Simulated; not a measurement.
# NbTe4: one candidate of a structure search

Aim: relax a trial structure of NbTe4 and see where it ends.

Computed with an electronic-structure code (DFT PBE, scalar-relativistic, plane waves, PAW, unless a step's input says otherwise).

**1. The structure to begin with**

It takes space group Pm-3m (No. 221, cubic). Conventional cell: a = 5.322 Å, b = 5.322 Å, c = 5.322 Å, α = 90.00°, β = 90.00°, γ = 90.00°. Around Nb (site symmetry m-3m) lie 12 Te at 3.76 Å. Around Te (site symmetry 4/mmm) lie 10 Te at 2.66 to 3.76 Å and 4 Nb at 3.76 Å. Te (site symmetry m-3m) is surrounded by 6 Te at 2.66 Å.

As a file:

```xyz
5
Lattice="5.3216 0.0000 0.0000 0.0000 5.3216 0.0000 0.0000 0.0000 5.3216" Properties=species:S:1:pos:R:3 pbc="T T T"
Nb    2.6608    2.6608    2.6608
Te    2.6608    0.0000    0.0000
Te    0.0000    2.6608    0.0000
Te    0.0000    0.0000    2.6608
Te    0.0000    0.0000    0.0000
```

The cell is invented: random cell by space group and Wyckoff sites (Pm-3m, No. 221). The dimensions are guesses.

**2. Probe: one point on a coarse mesh**

Contents of input.yaml:

```yaml
crystal:
  lattice:
    - [5.32160274, 0.0, 0.0]
    - [0.0, 5.32160274, 0.0]
    - [0.0, 0.0, 5.32160274]
  atoms:
    - { symbol: Nb, position: [0.5, 0.5, 0.5] }
    - { symbol: Te, position: [0.5, 0.0, 0.0] }
    - { symbol: Te, position: [0.0, 0.5, 0.0] }
    - { symbol: Te, position: [0.0, 0.0, 0.5] }
    - { symbol: Te, position: [0.0, 0.0, 0.0] }
basis:
  ecutwfc: 420
kpoints:
  mp_grid: { grid: [4, 4, 4] }
hamiltonian:
  xc: pbe
scf:
  occupations: { method: gaussian, width: 0.1 }
  lower_state_search: "off"
output:
  forces: true
  stress: true
  eigenvalues: true
```

Launch:

```bash
$ dft run input.yaml --threads 1 --pin off --max-ram 2560MiB --backend cpu --events-out ev --progress --plain --runs-dir out
```

Log, shortened:

```text
[...]
SCF converged after 8 iterations
Free energy (F): -32464.870624 eV
[...]
E sigma→0 (E₀):  -32464.852238 eV
Entropy (-TS):   -0.036774 eV (-7.355 meV/atom)
Fermi energy:    10.278704 eV
[...]
--- Forces (eV/Å), atoms counted from 1 ---
  atom   1  Nb    -0.00000000    -0.00000000    -0.00000000
  atom   2  Te     0.00000000    -0.00000000     0.00000000
  atom   3  Te     0.00000000     0.00000000    -0.00000000
  atom   4  Te     0.00000000    -0.00000000     0.00000000
  atom   5  Te    -0.00000000    -0.00000000     0.00000000
[...]
--- Stress (GPa, compression-positive) ---
        9.413336      -0.000000      -0.000000
       -0.000000       9.413336       0.000000
       -0.000000      -0.000000       9.413336
  P = ⅓ Tr σ = 9.4133 GPa (94.133 kbar)
--- Band table (eV; the first three rows and the last of 10) ---
[...]
```

It took 8.1 s on 1 thread of Intel Xeon at 2.50GHz (Skylake/Cascade Lake), shared host; peak memory 0.42 GiB.

The probe gives pressure 9.4 GPa, largest force 0.00 eV/Å, gap on this mesh none (metal). A cheap, loose relaxation comes first.

**3. Coarse relaxation**

Edit input.yaml of step 2 so:

```diff
@@ -24 +24,6 @@
   eigenvalues: true
+relax:
+  adjacent_minimum: "off"
+  f_tol: 0.04
+  max_steps: 70
+  cell: { stress_tol: 0.4 }
```

Launch:

```bash
$ dft run input.yaml --threads 1 --pin off --max-ram 2560MiB --backend cpu --events-out ev --progress --plain --runs-dir out
```

Log:

```text
Warning: RAYON_NUM_THREADS=1 ignored (pool sized by the plan → 1); use --threads N
Engine: dft, x86_64-unknown-linux-gnu
Pseudopotentials: kind: paw
Pseudopotential: Nb, paw, valence charge 13, recommended cutoff 420 eV (normal), Nb.paw
Pseudopotential: Te, paw, valence charge 16, recommended cutoff 420 eV (normal), Te.paw
Functional definition: PBE
  parameter kappa = 0.804
  parameter beta = 0.06672455060314922
  exchange = pbe_x(kappa = kappa, mu = beta*pi^2/3)
  correlation = pbe_c(beta = beta)
Crystal: 5 atoms, lattice volume = 150.705 Å³
Basis set: ecut = 420 eV, 2945 PW (Γ), exchange–correlation on 72×72×72 points (8 copies of the dense FFT grid, shifted against one another)
Bands: 47, of which v1, the nominal top of the filled ones, is band 39 counted from 1 (38 counted from 0)
Symmetry: 48 space group operations
Space group: Pm-3m (ITA 221), of the structure as read, at distance tolerance 5.3e-5 Å
k-points: 10 of 64
Non-local potential: Nb, projectors of the file, l = 0: 3, l = 1: 2, l = 2: 2, l = 3: 1
Non-local potential: Te, projectors of the file, l = 0: 2, l = 1: 2, l = 2: 2, l = 3: 2
PAW form: soft (Blöchl's): semilocal exchange-correlation on the pseudo side does not see the compensation charge
PAW one-centre angular grid: Nb, 590 points (default); XC on 64 Gauss nodes
PAW one-centre angular grid: Te, 590 points (default); XC on 64 Gauss nodes
Initial density: superposition of atomic densities (neutral atoms: chi_scale 0, normalization atom), corrected by the library's trained network
Initial wavefunctions: pseudopotential atomic-orbital guess
Functional: x = pbe(κ = 0.804, μ = 0.2195149727645171), c = pbe(β = 0.06672455060314922)
SCF iter   1: F=—  HF=-32465.109668 eV  |F-HF|=—  |Δ(HF+E_count)|=         —  Δρ=1.84e-2  dr2=2.23e0  ethr=1.77e-3  ⟨swp⟩=7.9  Hψ=1999  notcnv=0
preconditioner: auto → Kerker (q_TF=auto, 2.439 Å⁻¹)  [metal: Δε(μ)=0.012 eV  Ē_g=7.403 eV  σ=0.100 eV  W_gap=0.07  n_scr=32 (ndim 8)  ℏωp=16.3 eV  f_vac=0.002  D(μ)=7.78/eV (n_scr^D=80)]
SCF iter   2: F=—  HF=-32464.955401 eV  |F-HF|=—  |Δ(HF+E_count)|=   1.54e-1  Δρ=1.04e-2  dr2=7.63e-1  ethr=1.77e-3  ⟨swp⟩=1.5  Hψ=560  notcnv=0
SCF iter   3: F=—  HF=-32464.872011 eV  |F-HF|=—  |Δ(HF+E_count)|=   8.34e-2  Δρ=2.08e-3  dr2=1.33e-2  ethr=9.91e-4  ⟨swp⟩=2.2  Hψ=531  notcnv=0  defer=5
SCF iter   4: F=—  HF=-32464.871182 eV  |F-HF|=—  |Δ(HF+E_count)|=   8.29e-4  Δρ=5.16e-4  dr2=1.66e-3  ethr=1.72e-5  ⟨swp⟩=2.0  Hψ=674  notcnv=0  defer=12
SCF iter   5: F=—  HF=-32464.870768 eV  |F-HF|=—  |Δ(HF+E_count)|=   4.15e-4  Δρ=1.86e-4  dr2=1.49e-4  ethr=2.16e-6  ⟨swp⟩=2.1  Hψ=798  notcnv=0  defer=12
SCF iter   6: F=—  HF=-32464.870760 eV  |F-HF|=—  |Δ(HF+E_count)|=   7.37e-6  Δρ=1.02e-4  dr2=4.81e-5  ethr=1.94e-7  ⟨swp⟩=2.0  Hψ=571  notcnv=0  defer=12
SCF iter   7: F=—  HF=-32464.870624 eV  |F-HF|=—  |Δ(HF+E_count)|=   1.36e-4  Δρ=1.62e-5  dr2=1.28e-6  ethr=6.24e-8  ⟨swp⟩=1.7  Hψ=465  notcnv=0  defer=12
SCF iter   8: F=-32464.870624 eV  HF=-32464.870624 eV  |F-HF|=4.03e-9  |Δ(HF+E_count)|=   3.71e-9  Δρ=6.02e-6  dr2=9.98e-8  ethr=1.30e-10  ⟨swp⟩=9.8  Hψ=2244  notcnv=0
SCF 1 converged in 8 iterations: F = -32464.870624 eV  dr2 = 9.98e-8
relax step   1: F+E_penalty+E_count = -32464.87062445 eV  Δ(F+E_penalty+E_count) = +0.000e0 eV  max|allowed force component| = 3.447e-29 eV/Å  Δτ_max = 0.0000 Å  P = +9.413 GPa  Ω = 150.705 Å³  (8 SCF iters, dr2 threshold 1.00e-7 eV, accepted)
Crystal: 5 atoms, lattice volume = 173.837 Å³
Basis set: ecut = 420 eV, 3407 PW (Γ), exchange–correlation on 72×72×72 points (8 copies of the dense FFT grid, shifted against one another)
Initial density: handed on by an earlier stage of this run
Initial wavefunctions: those handed on with the density
iter 1 solved again at ethr=3.55e-4 eV; its pass at ethr=3.10e-3 eV (dr2=2.74e-1 eV) is discarded
SCF iter   1: F=—  HF=-32465.541103 eV  |F-HF|=—  |Δ(HF+E_count)|=         —  Δρ=6.21e-3  dr2=2.80e-1  ethr=3.55e-4  ⟨swp⟩=1.0  Hψ=2647  notcnv=0
preconditioner: auto → Kerker (q_TF=auto, 2.382 Å⁻¹)  [metal: Δε(μ)=0.008 eV  Ē_g=6.572 eV  σ=0.100 eV  W_gap=0.05  n_scr=32 (ndim 8)  ℏωp=15.2 eV  f_vac=0.001  D(μ)=10.24/eV (n_scr^D=92)]
SCF iter   2: F=—  HF=-32465.529732 eV  |F-HF|=—  |Δ(HF+E_count)|=   1.14e-2  Δρ=3.27e-3  dr2=8.04e-2  ethr=3.55e-4  ⟨swp⟩=1.0  Hψ=470  notcnv=0
SCF iter   3: F=—  HF=-32465.525512 eV  |F-HF|=—  |Δ(HF+E_count)|=   4.22e-3  Δρ=8.04e-4  dr2=2.45e-3  ethr=1.04e-4  ⟨swp⟩=1.0  Hψ=470  notcnv=0
SCF iter   4: F=—  HF=-32465.525323 eV  |F-HF|=—  |Δ(HF+E_count)|=   1.89e-4  Δρ=2.05e-4  dr2=1.82e-4  ethr=3.18e-6  ⟨swp⟩=2.0  Hψ=639  notcnv=0
SCF iter   5: F=—  HF=-32465.525301 eV  |F-HF|=—  |Δ(HF+E_count)|=   2.14e-5  Δρ=8.10e-5  dr2=2.40e-5  ethr=2.37e-7  ⟨swp⟩=2.2  Hψ=666  notcnv=0
SCF iter   6: F=—  HF=-32465.525304 eV  |F-HF|=—  |Δ(HF+E_count)|=   2.32e-6  Δρ=3.29e-5  dr2=3.67e-6  ethr=3.11e-8  ⟨swp⟩=2.0  Hψ=832  notcnv=0
SCF iter   7: F=—  HF=-32465.525306 eV  |F-HF|=—  |Δ(HF+E_count)|=   2.05e-6  Δρ=1.44e-5  dr2=8.11e-7  ethr=4.76e-9  ⟨swp⟩=2.0  Hψ=587  notcnv=0
SCF iter   8: F=-32465.525306 eV  HF=-32465.525306 eV  |F-HF|=9.31e-9  |Δ(HF+E_count)|=   2.12e-7  Δρ=3.12e-6  dr2=2.60e-8  ethr=6.49e-10  ⟨swp⟩=6.4  Hψ=1660  notcnv=0
SCF 2 converged in 8 iterations: F = -32465.525306 eV  dr2 = 2.60e-8
relax step   2: F+E_penalty+E_count = -32465.52530592 eV  Δ(F+E_penalty+E_count) = -6.547e-1 eV  max|allowed force component| = 9.677e-30 eV/Å  Δτ_max = 0.0000 Å  P = +0.776 GPa  Ω = 173.837 Å³  energy of the carried Pulay correction = -3.723e-3 eV  (8 SCF iters, dr2 threshold 5.00e-7 eV, accepted)
Crystal: 5 atoms, lattice volume = 176.267 Å³
iter 1 solved again at ethr=2.62e-6 eV; its pass at ethr=3.10e-3 eV (dr2=2.01e-3 eV) is discarded
SCF iter   1: F=—  HF=-32465.532359 eV  |F-HF|=—  |Δ(HF+E_count)|=         —  Δρ=5.07e-4  dr2=1.93e-3  ethr=2.62e-6  ⟨swp⟩=2.0  Hψ=2085  notcnv=0
preconditioner: auto → Kerker (q_TF=auto, 2.377 Å⁻¹)  [metal: Δε(μ)=0.004 eV  Ē_g=6.458 eV  σ=0.100 eV  W_gap=0.02  n_scr=32 (ndim 8)  ℏωp=15.1 eV  f_vac=0.003  D(μ)=10.46/eV (n_scr^D=92)]
SCF iter   2: F=—  HF=-32465.532284 eV  |F-HF|=—  |Δ(HF+E_count)|=   7.45e-5  Δρ=2.70e-4  dr2=5.57e-4  ethr=2.50e-6  ⟨swp⟩=1.0  Hψ=470  notcnv=0
SCF iter   3: F=—  HF=-32465.532253 eV  |F-HF|=—  |Δ(HF+E_count)|=   3.08e-5  Δρ=6.50e-5  dr2=1.78e-5  ethr=7.23e-7  ⟨swp⟩=1.0  Hψ=470  notcnv=0
SCF iter   4: F=—  HF=-32465.532216 eV  |F-HF|=—  |Δ(HF+E_count)|=   3.71e-5  Δρ=1.58e-5  dr2=8.52e-7  ethr=2.31e-8  ⟨swp⟩=2.0  Hψ=613  notcnv=0
iter 5 did not close the SCF: its close was put off for the readings that it lacked (scf_convergence_deferred on its scf_iter line)
SCF iter   5: F=-32465.532216 eV  HF=-32465.532217 eV  |F-HF|=3.42e-8  |Δ(HF+E_count)|=   2.07e-7  Δρ=6.53e-6  dr2=1.58e-7  ethr=1.11e-9  ⟨swp⟩=2.3  Hψ=737  notcnv=0
SCF iter   6: F=-32465.532217 eV  HF=-32465.532217 eV  |F-HF|=9.66e-9  |Δ(HF+E_count)|=   2.87e-8  Δρ=2.33e-6  dr2=1.79e-8  ethr=2.05e-10  ⟨swp⟩=3.4  Hψ=1821  notcnv=0
SCF 3 converged in 6 iterations: F = -32465.532217 eV  dr2 = 1.79e-8
relax step   3: F+E_penalty+E_count = -32465.53221657 eV  Δ(F+E_penalty+E_count) = -6.911e-3 eV  max|allowed force component| = 1.664e-29 eV/Å  Δτ_max = 0.0000 Å  P = +0.188 GPa  Ω = 176.267 Å³  energy of the carried Pulay correction = -4.067e-3 eV  (6 SCF iters, dr2 threshold 5.00e-7 eV, accepted)
Basis set: ecut = 420 eV, 3407 PW (Γ), exchange–correlation on 80×80×80 points (8 copies of the dense FFT grid, shifted against one another)
Initial wavefunctions: pseudopotential atomic-orbital guess (no wavefunctions were taken with the density)
iter 1 solved again at ethr=3.58e-7 eV; its pass at ethr=3.10e-3 eV (dr2=2.76e-4 eV) is discarded
SCF iter   1: F=—  HF=-32465.532371 eV  |F-HF|=—  |Δ(HF+E_count)|=         —  Δρ=4.22e-4  dr2=9.94e-6  ethr=3.58e-7  ⟨swp⟩=3.6  Hψ=2980  notcnv=0
preconditioner: auto → Kerker (q_TF=auto, 2.377 Å⁻¹)  [metal: Δε(μ)=0.003 eV  Ē_g=6.454 eV  σ=0.100 eV  W_gap=0.02  n_scr=32 (ndim 8)  ℏωp=15.1 eV  f_vac=0.004  D(μ)=10.46/eV (n_scr^D=92)]
SCF iter   2: F=—  HF=-32465.534723 eV  |F-HF|=—  |Δ(HF+E_count)|=   2.35e-3  Δρ=2.14e-4  dr2=2.63e-6  ethr=1.29e-8  ⟨swp⟩=2.0  Hψ=853  notcnv=0
SCF iter   3: F=—  HF=-32465.535501 eV  |F-HF|=—  |Δ(HF+E_count)|=   7.78e-4  Δρ=2.69e-5  dr2=8.37e-8  ethr=3.41e-9  ⟨swp⟩=3.0  Hψ=905  notcnv=0
SCF iter   4: F=—  HF=-32465.535513 eV  |F-HF|=—  |Δ(HF+E_count)|=   1.14e-5  Δρ=1.77e-6  dr2=5.29e-9  ethr=1.09e-10  ⟨swp⟩=2.0  Hψ=623  notcnv=0
iter 5 did not close the SCF: its close was put off for the readings that it lacked (scf_convergence_deferred on its scf_iter line)
SCF iter   5: F=-32465.535513 eV  HF=-32465.535513 eV  |F-HF|=4.22e-10  |Δ(HF+E_count)|=   1.12e-9  Δρ=3.36e-7  dr2=2.63e-10  ethr=6.87e-12  ⟨swp⟩=2.1  Hψ=580  notcnv=0
SCF iter   6: F=-32465.535513 eV  HF=-32465.535513 eV  |F-HF|=2.18e-11  |Δ(HF+E_count)|=  4.95e-10  Δρ=1.07e-7  dr2=3.21e-11  ethr=1.00e-12  ⟨swp⟩=3.9  Hψ=1536  notcnv=0
SCF 4 converged in 6 iterations: F = -32465.535513 eV  dr2 = 3.21e-11
relax step   4: F+E_penalty+E_count = -32465.53551265 eV  Δ(F+E_penalty+E_count) = -3.296e-3 eV  max|allowed force component| = 1.273e-29 eV/Å  Δτ_max = 0.0000 Å  P = +0.183 GPa  Ω = 176.267 Å³  stress off target by 1.83e-1 GPa  SCF on the basis re-selected at this cell (its energy is not comparable with the rows above)  (6 SCF iters)
basis re-selected at this cell: Δ(F+E_penalty+E_count) = -3.296e-3 eV, ΔP = -0.005 GPa vs the last step (what re-selecting the basis moved, of the pressure what is left beyond the Pulay correction that the steps carried, after the strain that the cell walked since its last selection, with what the two solves' SCF thresholds leave and, on support functions, any second-order correction that the steps lacked; it is no measure of the basis error at this ecutwfc). The dense FFT grid was sized anew with the basis: this SCF ran on 40×40×40 points, the steps before it on 36×36×36, so part of this shift can come from that change (see relax.cell in the input reference). This SCF's stress stands 1.83e-1 GPa from its target on what of the cell is left free (relax.cell.stress_tol is 4.00e-1 GPa) and its largest allowed force component is 1.27e-29 eV/Å (relax.f_tol is 4.00e-2 eV/Å): within both
SCF converged after 6 iterations
Free energy (F): -32465.535513 eV
Harris-Foulkes:  -32465.535513 eV  (|F-HF|=2.18e-11)
Internal energy: -32465.483234 eV  (E = F + TS)
E sigma→0 (E₀):  -32465.509374 eV
Entropy (-TS):   -0.052278 eV (-10.456 meV/atom)
Fermi energy:    7.999309 eV
--- Per-component energies (eV) ---
  E_band       = -1297.094449
  E_kinetic    = 1106.167084
  E_local      = -6999.638216  (includes V_loc(G=0)·N_el)
  E_nonlocal   = -1116.712758
  E_hartree    = 3979.584961
  E_xc         = -665.079577
  E_vxc        = -619.235043  (∫ρ·V_xc dr)
  E_paw        = -21723.198597  (= ΣΔE_a)
  E_vpaw       = -1626.844818  (= ΣTr[D̂ρ^β])
  E_aug_tail   = -0.000806  (compensation charges beyond the density's cutoff)
  E_ewald      = -7046.605325
  E_smearing   = -0.052278  (= −TS)
  E_closure    = 0.000000  (closes the sum)
  Σ components = -32465.535513   (vs F -32465.535513, Δ=0.00e0)
--- Forces (eV/Å), atoms counted from 1 ---
  atom   1  Nb    -0.00000000    -0.00000000     0.00000000
  atom   2  Te     0.00000000    -0.00000000     0.00000000
  atom   3  Te     0.00000000     0.00000000     0.00000000
  atom   4  Te    -0.00000000     0.00000000     0.00000000
  atom   5  Te     0.00000000     0.00000000    -0.00000000
  max |Σ_I F_I| component: 9.99e-30 eV/Å
--- Stress (GPa, compression-positive) ---
        0.182623      -0.000000       0.000000
       -0.000000       0.182623       0.000000
        0.000000       0.000000       0.182623
  P = ⅓ Tr σ = 0.1826 GPa (1.826 kbar)
--- Band table (eV; the first three rows and the last of 10) ---
  k-point 0: bands = ["-48.1676", "-29.3244", "-29.3244", "-29.2726", "-29.2726", "-29.2726", "-28.7783", "-28.7302", "-28.7302", "-28.7250", "-28.7250", "-28.7250", "-28.7230", "-28.7230", "-28.7230", "-28.6150", "-28.6150", "-28.6118", "-28.6117", "-28.6117", "-28.6117", "-24.1628", "-24.1628", "-24.1628", "-5.9574", "-2.2706", "-2.2706", "0.0123", "1.9304", "1.9304", "1.9304", "6.8993", "6.8993", "6.8993", "7.0384", "7.0384", "7.0384", "7.7984", "7.7984", "7.8501", "7.8501", "7.8501", "8.1200", "12.1883", "12.1883", "12.1883", "13.4678"]
  k-point 1: bands = ["-48.1676", "-29.3244", "-29.3120", "-29.2726", "-29.2715", "-29.2715", "-28.7772", "-28.7444", "-28.7302", "-28.7256", "-28.7256", "-28.7250", "-28.7237", "-28.7237", "-28.7231", "-28.6150", "-28.6146", "-28.6122", "-28.6117", "-28.6117", "-28.6117", "-24.1629", "-24.1628", "-24.1628", "-5.8106", "-2.7205", "-2.2592", "-0.4890", "2.0068", "2.0068", "3.6011", "6.1664", "6.4678", "6.5034", "6.5034", "6.7463", "6.7463", "7.8720", "7.9140", "8.3530", "8.3530", "8.3771", "9.3342", "10.9383", "12.1377", "12.6361", "12.8434"]
  k-point 2: bands = ["-48.1676", "-29.3244", "-29.2989", "-29.2726", "-29.2703", "-29.2703", "-28.7738", "-28.7615", "-28.7301", "-28.7266", "-28.7266", "-28.7250", "-28.7241", "-28.7241", "-28.7231", "-28.6150", "-28.6140", "-28.6129", "-28.6117", "-28.6117", "-28.6117", "-24.1630", "-24.1628", "-24.1628", "-5.6264", "-3.2008", "-2.2478", "-0.6522", "2.0898", "2.0898", "5.0996", "6.1338", "6.1338", "6.1398", "6.6066", "6.6066", "7.1376", "7.3461", "7.8943", "8.1431", "8.7002", "8.7556", "8.7556", "11.0604", "11.0824", "12.0848", "12.7660"]
  k-point 9: bands = ["-48.1676", "-29.2849", "-29.2849", "-29.2680", "-29.2680", "-29.2680", "-28.7739", "-28.7739", "-28.7739", "-28.7271", "-28.7271", "-28.7271", "-28.7260", "-28.7260", "-28.7260", "-28.6139", "-28.6139", "-28.6139", "-28.6127", "-28.6112", "-28.6112", "-24.1630", "-24.1630", "-24.1630", "-4.6494", "-3.1221", "-3.1221", "-3.1221", "4.6057", "4.6057", "4.6057", "6.7375", "6.7375", "7.0623", "7.0623", "7.0623", "7.7913", "7.9972", "7.9972", "7.9972", "8.0848", "8.0848", "8.3827", "8.3827", "8.3827", "8.8446", "14.0957"]
--- Relaxed structure (3 steps of the walk, 3 accepted, 1 SCFs on fresh bases) ---
  F+E_penalty+E_count = -32465.53551265 eV   max|allowed force component| = 1.273e-29 eV/Å   (the final SCF, on the basis selected at the relaxed cell)
  cell:  # Å, volume = 176.2671 Å³
    - [5.606912354646436, 3.177784408238939e-33, -1.0271626370065257e-33]
    - [3.177784408238939e-33, 5.606912354646436, 6.419766481290786e-35]
    - [-1.1555579666323415e-33, 0.0, 5.606912354646436]
  atoms:
    - { symbol: Nb, position: [0.5, 0.5, 0.5] }
    - { symbol: Te, position: [0.5, -1.9301753385054107e-35, -2.4127191731319558e-36] }
    - { symbol: Te, position: [-2.814210723029219e-35, 0.5, 6.031797932804191e-37] }
    - { symbol: Te, position: [-2.2110309297469574e-35, 4.8254383462551135e-36, 0.5] }
    - { symbol: Te, position: [1.5456482203077154e-36, 1.0555646382380904e-36, 6.031797932865914e-37] }
```

It took 46 s on 1 thread of Intel Xeon at 2.50GHz (Skylake/Cascade Lake), shared host; peak memory 0.46 GiB.

The steps of the relaxation:

| step | energy from step 1 (eV/cell) | largest force component (eV/Å) | pressure (GPa) | volume (Å³) |
| --- | --- | --- | --- | --- |
| 1 | 0.0000 | 0.0000 | 9.41 | 150.70 |
| 2 | -0.6547 | 0.0000 | 0.78 | 173.84 |
| 3 | -0.6616 | 0.0000 | 0.19 | 176.27 |
| 4 | -0.6649 | 0.0000 | 0.18 | 176.27 |

Step 1 is the start. Step 4 repeats the geometry before it on a plane-wave basis chosen anew for that cell, so its energy need not be comparable with the rows above.

|  | before | after | change |
| --- | --- | --- | --- |
| a (Å) | 5.322 | 5.607 | +5.4 % |
| b (Å) | 5.322 | 5.607 | +5.4 % |
| c (Å) | 5.322 | 5.607 | +5.4 % |
| volume (Å³/atom) | 30.14 | 35.25 | +17.0 % |
| shortest distance (Å) | 2.661 | 2.803 | +5.4 % |
| space group (0.01 Å) | Pm-3m | Pm-3m | same |

Forces and stress were held to the start's 48 operations: a distortion of lower symmetry was not tested.

**4. Spin check on a coarse mesh**

Contents of input.yaml:

```yaml
crystal:
  lattice:
    - [5.6069123546, 0.0, 0.0]
    - [0.0, 5.6069123546, 0.0]
    - [0.0, 0.0, 5.6069123546]
  atoms:
    - { symbol: Nb, position: [0.5, 0.5, 0.5], spin: 1.0 }
    - { symbol: Te, position: [0.5, 0.0, 0.0] }
    - { symbol: Te, position: [0.0, 0.5, 0.0] }
    - { symbol: Te, position: [0.0, 0.0, 0.5] }
    - { symbol: Te, position: [0.0, 0.0, 0.0] }
basis:
  ecutwfc: 420
kpoints:
  mp_grid: { grid: [4, 4, 4] }
hamiltonian:
  xc: pbe
scf:
  occupations: { method: gaussian, width: 0.1 }
  lower_state_search: "off"
output:
  forces: true
  stress: true
  eigenvalues: true
  populations: true
magnetization:
  spin_polarized: true
```

Launch:

```bash
$ dft run input.yaml --threads 1 --pin off --max-ram 2560MiB --backend cpu --events-out ev --progress --plain --runs-dir out
```

Log, shortened:

```text
[...]
SCF converged after 16 iterations
Magnetization: 2.1346 μB (39.5673 up, 37.4327 down)
Absolute magnetization: 4.4046 μB (∫|ρ↑−ρ↓|, with the PAW one-centre terms)
Spin contamination: 0.7139 ħ² per cell (⟨S²⟩ above its minimum at these occupations)
[...]
       -0.000000       1.594054      -0.000000
       -0.000000      -0.000000       1.594054
  P = ⅓ Tr σ = 1.5941 GPa (15.941 kbar)
--- Band table (eV; the first three rows and the last of 20) ---
[...]
--- Löwdin populations: 5 sites ---
  site symbol       q [e]    m [muB]
     0     Nb     12.5157     3.3449
     1     Te     16.1706    -0.4062
     2     Te     16.1706    -0.4062
     3     Te     16.1706    -0.4062
     4     Te     15.6206    -0.0229
  spilling = 0.004571 (of n_electrons = 77.000000)
```

It took 33 s on 1 thread of Intel Xeon at 2.50GHz (Skylake/Cascade Lake), shared host; peak memory 0.53 GiB.

Per atom:

```
atom  moment in the atom's sphere (μB)  Löwdin electrons
 Nb1                              2.95             12.52
 Te2                             -0.22             16.17
 Te3                             -0.22             16.17
 Te4                             -0.22             16.17
 Te5                             -0.03             15.62
```

The Löwdin counts miss 0.35 of the 77 electrons, which the atomic orbitals do not span, so they are no charges.

The same cell is solved with trial moments on Nb. The largest site moment that stays is 2.95 μB and the cell's total 2.13 μB. The workflow keeps spin only above 0.25 μB on a site, so spin is kept from here on.

(Continued in part 2 of 3.)
